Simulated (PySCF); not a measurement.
# C₄H₈BP: core binding energies at several levels of theory, part 2 of 4

PySCF 2.14.0. Atoms count from 0. The steps go on from the part before.

**4. Core-electron binding energies: PBE0, X2C**

The job: settings as JSON, then the geometry in Å.

```
{"job": {"kind": "xps", "xc": "PBE0"}, "charge": 0, "multiplicity": 1}
C     -2.238802    -1.685873     0.050586
C     -1.675733    -0.581242    -0.464718
C     -0.276059    -0.249015    -0.302220
C      0.332117     0.845549    -0.824415
B      1.836837     1.145378    -0.701139
P      3.036164     0.162670     0.389935
H     -3.300040    -1.907113    -0.084889
H     -1.647900    -2.405058     0.626159
H     -2.287228     0.122948    -1.040880
H      0.317426    -0.965999     0.281623
H     -0.301222     1.522323    -1.414102
H      2.351400     1.964024    -1.429999
H      3.918558     1.196118     0.802676
H      2.318431     0.018443     1.609538
```

Level: delta-SCF UKS PBE0, pcX-2 on the ionised atom, pcseg-1 elsewhere, spin-free X2C.

Standard output:

```text
ground state, core basis on atom 0 (C), 159 functions
  cycle   1  E = -523.77590337  |g| = 3.00e-01
  cycle   2  E = -523.77299968  |g| = 3.24e-01
  cycle   3  E = -523.80251407  |g| = 9.02e-02
  cycle   4  E = -523.80466417  |g| = 2.85e-02
  cycle   5  E = -523.80489448  |g| = 6.06e-03
  cycle   6  E = -523.80490551  |g| = 2.08e-03
  cycle   7  E = -523.80490651  |g| = 7.02e-04
  cycle   8  E = -523.80490775  |g| = 1.40e-04
  E(ground) = -523.80484691 Eh
hole in C 1s of atom 0
  cycle   1  E = -512.56230449  |g| = 1.51e+00
  cycle   2  E = -511.17164021  |g| = 1.93e+00
  cycle   3  E = -512.89982237  |g| = 5.82e-01
  cycle   4  E = -513.09113039  |g| = 3.30e-01
  cycle   5  E = -513.15059501  |g| = 1.02e-01
  cycle   6  E = -513.15539980  |g| = 4.19e-02
  cycle   7  E = -513.15633000  |g| = 1.02e-02
  cycle   8  E = -513.15641664  |g| = 5.86e-03
  cycle   9  E = -513.15645227  |g| = 2.11e-03
  cycle  10  E = -513.15646722  |g| = 1.53e-03
  cycle  11  E = -513.15647606  |g| = 7.93e-04
  cycle  12  E = -513.15647935  |g| = 3.30e-04
  E(ion) = -513.15637034 Eh   <S^2> = 0.7885   hole on atom = 1.000   binding energy = 289.760 eV
ground state, core basis on atom 1 (C), 159 functions
  cycle   1  E = -523.80602540  |g| = 5.97e-02
  cycle   2  E = -523.80587405  |g| = 3.04e-02
  cycle   3  E = -523.80583892  |g| = 3.22e-02
  cycle   4  E = -523.80611257  |g| = 2.02e-03
  cycle   5  E = -523.80611415  |g| = 3.63e-04
  E(ground) = -523.80590650 Eh
hole in C 1s of atom 1
  cycle   1  E = -512.56083126  |g| = 1.52e+00
  cycle   2  E = -510.52838652  |g| = 2.10e+00
  cycle   3  E = -512.70682022  |g| = 7.37e-01
  cycle   4  E = -513.07218965  |g| = 3.36e-01
  cycle   5  E = -513.11487415  |g| = 1.67e-01
  cycle   6  E = -513.13105478  |g| = 4.86e-02
  cycle   7  E = -513.13262776  |g| = 1.00e-02
  cycle   8  E = -513.13277313  |g| = 5.77e-03
  cycle   9  E = -513.13285629  |g| = 3.91e-03
  cycle  10  E = -513.13293713  |g| = 3.03e-03
  cycle  11  E = -513.13302816  |g| = 2.80e-03
  cycle  12  E = -513.13305223  |g| = 1.38e-03
  cycle  13  E = -513.13305939  |g| = 6.63e-04
  cycle  14  E = -513.13306082  |g| = 3.20e-04
  E(ion) = -513.13287356 Eh   <S^2> = 0.8214   hole on atom = 1.000   binding energy = 290.428 eV
ground state, core basis on atom 2 (C), 159 functions
  cycle   1  E = -523.80567168  |g| = 5.97e-02
  cycle   2  E = -523.80562646  |g| = 2.25e-02
  cycle   3  E = -523.80562523  |g| = 2.22e-02
  cycle   4  E = -523.80574386  |g| = 4.24e-03
  cycle   5  E = -523.80574899  |g| = 2.69e-04
  E(ground) = -523.80547247 Eh
hole in C 1s of atom 2
  cycle   1  E = -512.55202329  |g| = 1.52e+00
  cycle   2  E = -511.07612414  |g| = 2.07e+00
  cycle   3  E = -512.93515948  |g| = 5.37e-01
  cycle   4  E = -513.04378745  |g| = 3.69e-01
  cycle   5  E = -513.12370339  |g| = 1.42e-01
  cycle   6  E = -513.13540972  |g| = 3.11e-02
  cycle   7  E = -513.13607220  |g| = 1.13e-02
  cycle   8  E = -513.13621595  |g| = 5.36e-03
  cycle   9  E = -513.13628966  |g| = 3.52e-03
  cycle  10  E = -513.13639990  |g| = 2.83e-03
  cycle  11  E = -513.13643368  |g| = 1.67e-03
  cycle  12  E = -513.13644569  |g| = 9.24e-04
  cycle  13  E = -513.13644741  |g| = 3.65e-04
  E(ion) = -513.13613334 Eh   <S^2> = 0.8323   hole on atom = 1.000   binding energy = 290.328 eV
ground state, core basis on atom 3 (C), 159 functions
  cycle   1  E = -523.80471743  |g| = 6.00e-02
  cycle   2  E = -523.80450937  |g| = 3.35e-02
  cycle   3  E = -523.80446782  |g| = 3.51e-02
  cycle   4  E = -523.80480974  |g| = 2.17e-03
  cycle   5  E = -523.80481009  |g| = 4.97e-04
  E(ground) = -523.80461905 Eh
hole in C 1s of atom 3
  cycle   1  E = -512.58698493  |g| = 1.52e+00
  cycle   2  E = -511.67344222  |g| = 1.90e+00
  cycle   3  E = -513.04678233  |g| = 4.65e-01
  cycle   4  E = -513.12344838  |g| = 2.80e-01
  cycle   5  E = -513.17184866  |g| = 7.73e-02
  cycle   6  E = -513.17447823  |g| = 2.50e-02
  cycle   7  E = -513.17484946  |g| = 5.11e-03
  cycle   8  E = -513.17488787  |g| = 2.56e-03
  cycle   9  E = -513.17490470  |g| = 1.71e-03
  cycle  10  E = -513.17491845  |g| = 7.99e-04
  cycle  11  E = -513.17492140  |g| = 4.24e-04
  E(ion) = -513.17468485 Eh   <S^2> = 0.7823   hole on atom = 1.000   binding energy = 289.255 eV
ground state, core basis on atom 4 (B), 159 functions
  cycle   1  E = -523.79704245  |g| = 4.62e-02
  cycle   2  E = -523.79702141  |g| = 1.74e-02
  cycle   3  E = -523.79703377  |g| = 1.61e-02
  cycle   4  E = -523.79710184  |g| = 3.76e-03
  cycle   5  E = -523.79710748  |g| = 1.89e-04
  E(ground) = -523.79698892 Eh
hole in B 1s of atom 4
  cycle   1  E = -516.19555784  |g| = 1.17e+00
  cycle   2  E = -514.51204236  |g| = 1.89e+00
  cycle   3  E = -516.41687142  |g| = 5.56e-01
  cycle   4  E = -516.57604038  |g| = 3.16e-01
  cycle   5  E = -516.64137913  |g| = 8.66e-02
  cycle   6  E = -516.64520004  |g| = 4.29e-02
  cycle   7  E = -516.64628164  |g| = 1.63e-02
  cycle   8  E = -516.64652910  |g| = 5.28e-03
  cycle   9  E = -516.64662953  |g| = 4.48e-03
  cycle  10  E = -516.64673522  |g| = 3.09e-03
  cycle  11  E = -516.64679899  |g| = 2.19e-03
  cycle  12  E = -516.64681304  |g| = 1.05e-03
  cycle  13  E = -516.64681772  |g| = 6.30e-04
  cycle  14  E = -516.64681959  |g| = 4.23e-04
  E(ion) = -516.64670610 Eh   <S^2> = 0.8754   hole on atom = 1.000   binding energy = 194.569 eV
ground state, core basis on atom 5 (P), 170 functions
  cycle   1  E = -523.89832502  |g| = 2.41e-01
  cycle   2  E = -523.89840342  |g| = 2.32e-02
  cycle   3  E = -523.89841446  |g| = 1.31e-02
  cycle   4  E = -523.89843675  |g| = 3.15e-03
  cycle   5  E = -523.89844000  |g| = 8.87e-04
  cycle   6  E = -523.89843963  |g| = 1.66e-04
  E(ground) = -523.89830950 Eh
hole in P 1s of atom 5
  cycle   1  E = -443.85028217  |g| = 4.76e+00
  cycle   2  E = -442.79834441  |g| = 2.30e+00
  cycle   3  E = -437.74713419  |g| = 2.28e+00
  cycle   4  E = -444.86891472  |g| = 4.32e-01
  cycle   5  E = -444.92055403  |g| = 3.69e-01
  cycle   6  E = -444.99333647  |g| = 8.76e-02
  cycle   7  E = -444.99714140  |g| = 2.92e-02
  cycle   8  E = -444.99757798  |g| = 1.02e-02
  cycle   9  E = -444.99762725  |g| = 3.22e-03
  cycle  10  E = -444.99763228  |g| = 1.52e-03
  cycle  11  E = -444.99763377  |g| = 8.07e-04
  cycle  12  E = -444.99763442  |g| = 1.44e-04
  E(ion) = -444.99750345 Eh   <S^2> = 0.7518   hole on atom = 1.000   binding energy = 2147.000 eV
hole in P 2p of atom 5
  cycle   1  E = -518.52334779  |g| = 1.36e+00
  cycle   2  E = -518.48895027  |g| = 1.06e+00
  cycle   3  E = -518.86780525  |g| = 2.44e-01
  cycle   4  E = -518.89932475  |g| = 1.26e-01
  cycle   5  E = -518.90810930  |g| = 5.51e-02
  cycle   6  E = -518.90991191  |g| = 1.41e-02
  cycle   7  E = -518.91001518  |g| = 2.60e-03
  cycle   8  E = -518.91001889  |g| = 1.72e-03
  cycle   9  E = -518.91002142  |g| = 5.38e-04
  cycle  10  E = -518.91002132  |g| = 1.42e-04
  E(ion) = -518.90989375 Eh   <S^2> = 0.7527   hole on atom = 1.002   binding energy = 135.742 eV
  2p3/2 = 135.504 eV   2p1/2 = 136.386 eV
```

Run time: 60 s. Hardware: 1 thread of Arm Neoverse V1, shared host; peak memory 0.65 GiB.

Binding energies by hole, beside the orbital energy of the ground state; the difference holds orbital relaxation and, for a density functional, its self-interaction error:

```
     hole  stands for                  environment  ΔSCF (eV; 2p as the shell's mean)  −ε (eV)   ⟨S²⟩
C1s on C0          C0         terminal =CH2 carbon                             289.76    278.9  0.789
C1s on C1          C1                    alkene CH                             290.43    279.0  0.821
C1s on C2          C2                    alkene CH                             290.33    279.2  0.832
C1s on C3          C3                    alkene CH                             289.26    278.3  0.782
B1s on B4          B4      boron bonded to C, P, H                  194.57 (doubtful)    184.8  0.875
P1s on P5          P5  phosphorus bonded to B, 2 H                            2147.00   2106.1  0.752
P2p on P5          P5  phosphorus bonded to B, 2 H                             135.80    128.6  0.753
```

Doubtful: the ion did not converge, its hole moved, or its ⟨S²⟩ is well above 0.75. Rows just under that mark are hardly safer.

With the spin-orbit splitting: P5 2p3/2 135.50, 2p1/2 136.39 eV. The table gives each 2p level as the mean over the whole 2p shell (two parts 2p3/2, one part 2p1/2), which differs a little from the single hole in the log.

**5. Core holes by ΔSCF: PBE, X2C**

The job, as its differences from that of step 4:

```diff
@@ -1,2 +1,2 @@
-{"job": {"kind": "xps", "xc": "PBE0"}, "charge": 0, "multiplicity": 1}
+{"job": {"kind": "xps", "xc": "PBE"}, "charge": 0, "multiplicity": 1}
 C     -2.238802    -1.685873     0.050586
```

Method: delta-SCF UKS PBE, pcX-2 on the ionised atom, pcseg-1 elsewhere, spin-free X2C.

Standard output:

```text
ground state, core basis on atom 0 (C), 159 functions
  cycle   1  E = -523.69076291  |g| = 4.46e-01
  cycle   2  E = -523.60905291  |g| = 6.63e-01
  cycle   3  E = -523.73804459  |g| = 2.25e-01
  cycle   4  E = -523.75393497  |g| = 4.75e-02
  cycle   5  E = -523.75448088  |g| = 2.55e-02
  cycle   6  E = -523.75471284  |g| = 6.99e-03
  cycle   7  E = -523.75472747  |g| = 3.00e-03
  cycle   8  E = -523.75472919  |g| = 7.79e-04
  cycle   9  E = -523.75473002  |g| = 1.81e-04
  E(ground) = -523.75465341 Eh
hole in C 1s of atom 0
  cycle   1  E = -512.52666439  |g| = 1.52e+00
  cycle   2  E = -509.50167068  |g| = 2.55e+00
  cycle   3  E = -512.60100372  |g| = 7.88e-01
  cycle   4  E = -512.04491158  |g| = 1.07e+00
  cycle   5  E = -513.07641450  |g| = 2.21e-01
  cycle   6  E = -512.96117094  |g| = 4.21e-01
  cycle   7  E = -513.12054088  |g| = 5.16e-02
  cycle   8  E = -513.12179442  |g| = 3.67e-02
  cycle   9  E = -513.12270526  |g| = 9.10e-03
  cycle  10  E = -513.12275323  |g| = 2.76e-03
  cycle  11  E = -513.12276042  |g| = 6.66e-04
  cycle  12  E = -513.12276032  |g| = 4.24e-04
  E(ion) = -513.12262730 Eh   <S^2> = 0.7756   hole on atom = 1.000   binding energy = 289.312 eV
ground state, core basis on atom 1 (C), 159 functions
  cycle   1  E = -523.75551495  |g| = 7.42e-02
  cycle   2  E = -523.75487665  |g| = 5.29e-02
  cycle   3  E = -523.75429421  |g| = 6.87e-02
  cycle   4  E = -523.75559008  |g| = 1.25e-02
  cycle   5  E = -523.75563920  |g| = 2.97e-03
  cycle   6  E = -523.75564052  |g| = 4.10e-04
  E(ground) = -523.75536850 Eh
hole in C 1s of atom 1
  cycle   1  E = -512.52412141  |g| = 1.53e+00
  cycle   2  E = -509.51065857  |g| = 2.58e+00
  cycle   3  E = -512.44510380  |g| = 8.80e-01
  cycle   4  E = -512.31026712  |g| = 9.49e-01
  cycle   5  E = -513.04965136  |g| = 2.33e-01
  cycle   6  E = -512.94629302  |g| = 4.29e-01
  cycle   7  E = -513.09452321  |g| = 8.92e-02
  cycle   8  E = -513.09598424  |g| = 5.98e-02
  cycle   9  E = -513.09943942  |g| = 1.75e-02
  cycle  10  E = -513.09963459  |g| = 4.12e-03
  cycle  11  E = -513.09965152  |g| = 1.52e-03
  cycle  12  E = -513.09965989  |g| = 1.21e-03
  cycle  13  E = -513.09966412  |g| = 6.93e-04
  cycle  14  E = -513.09966630  |g| = 2.77e-04
  E(ion) = -513.09941830 Eh   <S^2> = 0.7755   hole on atom = 1.000   binding energy = 289.963 eV
ground state, core basis on atom 2 (C), 159 functions
  cycle   1  E = -523.75528221  |g| = 7.39e-02
  cycle   2  E = -523.75494838  |g| = 3.99e-02
  cycle   3  E = -523.75434605  |g| = 5.97e-02
  cycle   4  E = -523.75529017  |g| = 1.68e-02
  cycle   5  E = -523.75538093  |g| = 2.34e-03
  cycle   6  E = -523.75538132  |g| = 4.94e-04
  E(ground) = -523.75502960 Eh
hole in C 1s of atom 2
  cycle   1  E = -512.51834400  |g| = 1.53e+00
  cycle   2  E = -510.09092298  |g| = 2.50e+00
  cycle   3  E = -512.75939947  |g| = 6.99e-01
  cycle   4  E = -512.72912548  |g| = 7.33e-01
  cycle   5  E = -513.06055403  |g| = 2.46e-01
  cycle   6  E = -513.09737129  |g| = 1.04e-01
  cycle   7  E = -513.10334984  |g| = 3.51e-02
  cycle   8  E = -513.10404641  |g| = 9.46e-03
  cycle   9  E = -513.10410234  |g| = 2.20e-03
  cycle  10  E = -513.10410792  |g| = 1.35e-03
  cycle  11  E = -513.10410883  |g| = 1.18e-03
  cycle  12  E = -513.10411011  |g| = 7.91e-04
  cycle  13  E = -513.10411107  |g| = 1.23e-04
  E(ion) = -513.10371737 Eh   <S^2> = 0.7866   hole on atom = 1.000   binding energy = 289.837 eV
ground state, core basis on atom 3 (C), 159 functions
  cycle   1  E = -523.75436086  |g| = 7.46e-02
  cycle   2  E = -523.75337577  |g| = 6.18e-02
  cycle   3  E = -523.75253018  |g| = 7.91e-02
  cycle   4  E = -523.75443330  |g| = 1.42e-02
  cycle   5  E = -523.75449538  |g| = 2.19e-03
  cycle   6  E = -523.75449605  |g| = 4.37e-04
  E(ground) = -523.75426107 Eh
hole in C 1s of atom 3
  cycle   1  E = -512.54914976  |g| = 1.53e+00
  cycle   2  E = -510.50608118  |g| = 2.43e+00
  cycle   3  E = -512.82786117  |g| = 6.86e-01
  cycle   4  E = -512.90579803  |g| = 5.71e-01
  cycle   5  E = -513.12273753  |g| = 1.68e-01
  cycle   6  E = -513.13310377  |g| = 9.22e-02
  cycle   7  E = -513.13786285  |g| = 2.25e-02
  cycle   8  E = -513.13812440  |g| = 9.99e-03
  cycle   9  E = -513.13820240  |g| = 2.78e-03
  cycle  10  E = -513.13821020  |g| = 8.73e-04
  cycle  11  E = -513.13821101  |g| = 5.16e-04
  cycle  12  E = -513.13820976  |g| = 3.01e-04
  E(ion) = -513.13792330 Eh   <S^2> = 0.7726   hole on atom = 1.000   binding energy = 288.885 eV
ground state, core basis on atom 4 (B), 159 functions
  cycle   1  E = -523.74700250  |g| = 5.63e-02
  cycle   2  E = -523.74689864  |g| = 2.35e-02
  cycle   3  E = -523.74680422  |g| = 2.91e-02
  cycle   4  E = -523.74704915  |g| = 6.80e-03
  cycle   5  E = -523.74706389  |g| = 9.96e-04
  cycle   6  E = -523.74706501  |g| = 2.70e-04
  E(ground) = -523.74692871 Eh
hole in B 1s of atom 4
  cycle   1  E = -516.16012433  |g| = 1.18e+00
  cycle   2  E = -513.62502582  |g| = 2.25e+00
  cycle   3  E = -516.18795496  |g| = 7.34e-01
  cycle   4  E = -516.25625986  |g| = 6.43e-01
  cycle   5  E = -516.59514699  |g| = 1.63e-01
  cycle   6  E = -516.59418148  |g| = 1.91e-01
  cycle   7  E = -516.61565130  |g| = 2.72e-02
  cycle   8  E = -516.61593796  |g| = 1.80e-02
  cycle   9  E = -516.61620714  |g| = 6.23e-03
  cycle  10  E = -516.61623515  |g| = 2.93e-03
  cycle  11  E = -516.61624215  |g| = 1.75e-03
  cycle  12  E = -516.61624688  |g| = 5.20e-04
  cycle  13  E = -516.61624712  |g| = 2.54e-04
  E(ion) = -516.61612589 Eh   <S^2> = 0.8215   hole on atom = 1.000   binding energy = 194.039 eV
ground state, core basis on atom 5 (P), 170 functions
  cycle   1  E = -523.84883390  |g| = 3.09e-01
  cycle   2  E = -523.84890602  |g| = 3.91e-02
  cycle   3  E = -523.84879244  |g| = 3.25e-02
  cycle   4  E = -523.84887308  |g| = 2.14e-02
  cycle   5  E = -523.84902875  |g| = 4.85e-03
  cycle   6  E = -523.84903520  |g| = 1.08e-03
  cycle   7  E = -523.84903706  |g| = 3.25e-04
  E(ground) = -523.84887011 Eh
hole in P 1s of atom 5
  cycle   1  E = -443.83610161  |g| = 4.79e+00
  cycle   2  E = -441.29897709  |g| = 2.99e+00
  cycle   3  E = -430.66662267  |g| = 3.01e+00
  cycle   4  E = -444.09764063  |g| = 1.00e+00
  cycle   5  E = -444.36431740  |g| = 9.28e-01
  cycle   6  E = -444.89001845  |g| = 4.22e-01
  cycle   7  E = -444.92889444  |g| = 3.10e-01
  cycle   8  E = -444.99096377  |g| = 7.33e-02
  cycle   9  E = -444.99262782  |g| = 5.02e-02
  cycle  10  E = -444.99396971  |g| = 1.76e-02
  cycle  11  E = -444.99414425  |g| = 4.72e-03
  cycle  12  E = -444.99415707  |g| = 1.38e-03
  cycle  13  E = -444.99415801  |g| = 2.98e-04
  E(ion) = -444.99399724 Eh   <S^2> = 0.7513   hole on atom = 1.000   binding energy = 2145.750 eV
hole in P 2p of atom 5
  cycle   1  E = -518.48294994  |g| = 1.38e+00
  cycle   2  E = -516.28916234  |g| = 1.93e+00
  cycle   3  E = -516.47193613  |g| = 1.43e+00
  cycle   4  E = -518.85672583  |g| = 1.86e-01
  cycle   5  E = -518.79048086  |g| = 3.55e-01
  cycle   6  E = -518.87240772  |g| = 5.47e-02
  cycle   7  E = -518.87440274  |g| = 1.82e-02
  cycle   8  E = -518.87455943  |g| = 8.20e-03
  cycle   9  E = -518.87459460  |g| = 3.57e-03
  cycle  10  E = -518.87460121  |g| = 1.05e-03
  cycle  11  E = -518.87460235  |g| = 1.70e-04
  E(ion) = -518.87444936 Eh   <S^2> = 0.7516   hole on atom = 1.002   binding energy = 135.361 eV
  2p3/2 = 135.133 eV   2p1/2 = 136.025 eV
```

Wall time 31 s (1 thread of Arm Neoverse V1, shared host); peak memory 0.64 GiB.

Binding energies by hole, beside the orbital energy of the ground state; the difference holds orbital relaxation and, for a density functional, its self-interaction error:

```
     hole  stands for                  environment  ΔSCF (eV; 2p as the shell's mean)  −ε (eV)   ⟨S²⟩
C1s on C0          C0         terminal =CH2 carbon                             289.31    269.6  0.776
C1s on C1          C1                    alkene CH                             289.96    269.7  0.775
C1s on C2          C2                    alkene CH                             289.84    269.9  0.787
C1s on C3          C3                    alkene CH                             288.89    269.0  0.773
B1s on B4          B4      boron bonded to C, P, H                             194.04    177.1  0.822
P1s on P5          P5  phosphorus bonded to B, 2 H                            2145.75   2081.1  0.751
P2p on P5          P5  phosphorus bonded to B, 2 H                             135.43    122.6  0.752
```

With the spin-orbit splitting: P5 2p3/2 135.13, 2p1/2 136.02 eV. The table gives each 2p level as the mean over the whole 2p shell (two parts 2p3/2, one part 2p1/2), which differs a little from the single hole in the log.

(Part 2 of 4 ends here.)
